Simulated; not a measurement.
# ZrRe2: the cost of one run

Computed with an electronic-structure code (DFT PBE, scalar-relativistic, plane waves, PAW, unless a step's input says otherwise).

## (1) The system as given

The structure is hexagonal, space group P6_3/mmc (No. 194). The conventional cell has a = 5.293 Å, b = 5.293 Å, c = 8.682 Å, α = 90.00°, β = 90.00°, γ = 120.00°. Zr (site symmetry 3m) has 12 Re at 3.09 to 3.11 Å and 4 Zr at 3.24 to 3.26 Å as nearest neighbours. Re (site symmetry mm2) is surrounded by 6 Re at 2.57 to 2.72 Å. Re (site symmetry -3m) has 6 Re at 2.68 Å as nearest neighbours.

As a file:

```cif
data_structure
_symmetry_space_group_name_H-M 'P 1'
_symmetry_Int_Tables_number 1
_cell_length_a 5.2931
_cell_length_b 5.2931
_cell_length_c 8.6823
_cell_angle_alpha 90.000
_cell_angle_beta 90.000
_cell_angle_gamma 120.000
_cell_volume 210.67
loop_
_atom_site_label
_atom_site_type_symbol
_atom_site_fract_x
_atom_site_fract_y
_atom_site_fract_z
_atom_site_occupancy
Zr1 Zr 0.33333 0.66667 0.06218 1
Zr2 Zr 0.66667 0.33333 0.56218 1
Zr3 Zr 0.33333 0.66667 0.43782 1
Zr4 Zr 0.66667 0.33333 0.93782 1
Re1 Re 0.82863 0.65726 0.25000 1
Re2 Re 0.17137 0.82863 0.75000 1
Re3 Re 0.34274 0.17137 0.25000 1
Re4 Re 0.17137 0.34274 0.75000 1
Re5 Re 0.82863 0.17137 0.25000 1
Re6 Re 0.65726 0.82863 0.75000 1
Re7 Re 0.00000 0.00000 0.00000 1
Re8 Re 0.00000 0.00000 0.50000 1
```

It is the result of an earlier relaxation at this level (volume 17.56 Å³/atom; gap on the mesh: none (metal)).

## (2) A stricter relaxation, with the smearing for a metal

Response functions are second derivatives at a minimum, so forces and stress are first brought close to zero on the mesh and occupations that the response runs use.

Contents of input.yaml:

```yaml
crystal:
  lattice:
    - [5.2931449804, 0.0, 0.0]
    - [-2.6465724902, 4.5839980189, 0.0]
    - [0.0, 0.0, 8.6823245472]
  atoms:
    - { symbol: Zr, position: [0.3333333333, 0.6666666667, 0.0621780572] }
    - { symbol: Zr, position: [0.6666666667, 0.3333333333, 0.5621780572] }
    - { symbol: Zr, position: [0.3333333333, 0.6666666667, 0.4378219428] }
    - { symbol: Zr, position: [0.6666666667, 0.3333333333, 0.9378219428] }
    - { symbol: Re, position: [0.8286292919, 0.6572585837, 0.25] }
    - { symbol: Re, position: [0.1713707081, 0.8286292919, 0.75] }
    - { symbol: Re, position: [0.3427414163, 0.1713707081, 0.25] }
    - { symbol: Re, position: [0.1713707081, 0.3427414163, 0.75] }
    - { symbol: Re, position: [0.8286292919, 0.1713707081, 0.25] }
    - { symbol: Re, position: [0.6572585837, 0.8286292919, 0.75] }
    - { symbol: Re, position: [0.0, 0.0, 0.0] }
    - { symbol: Re, position: [0.0, 0.0, 0.5] }
basis:
  ecutwfc: 420
kpoints:
  mp_grid: { grid: [9, 9, 4] }
hamiltonian:
  xc: pbe
scf:
  occupations: { method: fermi_dirac, width: 0.15 }
output:
  forces: true
  stress: true
  eigenvalues: true
relax:
  adjacent_minimum: "off"
  f_tol: 0.001
  max_steps: 60
  cell: { stress_tol: 0.01 }
```

Started as:

```bash
$ dft run input.yaml --threads 4 --pin off --max-ram 10240MiB --backend cpu --events-out ev --progress --plain --runs-dir out
```

Q: Estimate wall time and peak memory on 4 threads of Arm Neoverse N1, shared host.

About 2.2 min, with a peak of 1.2 GiB.
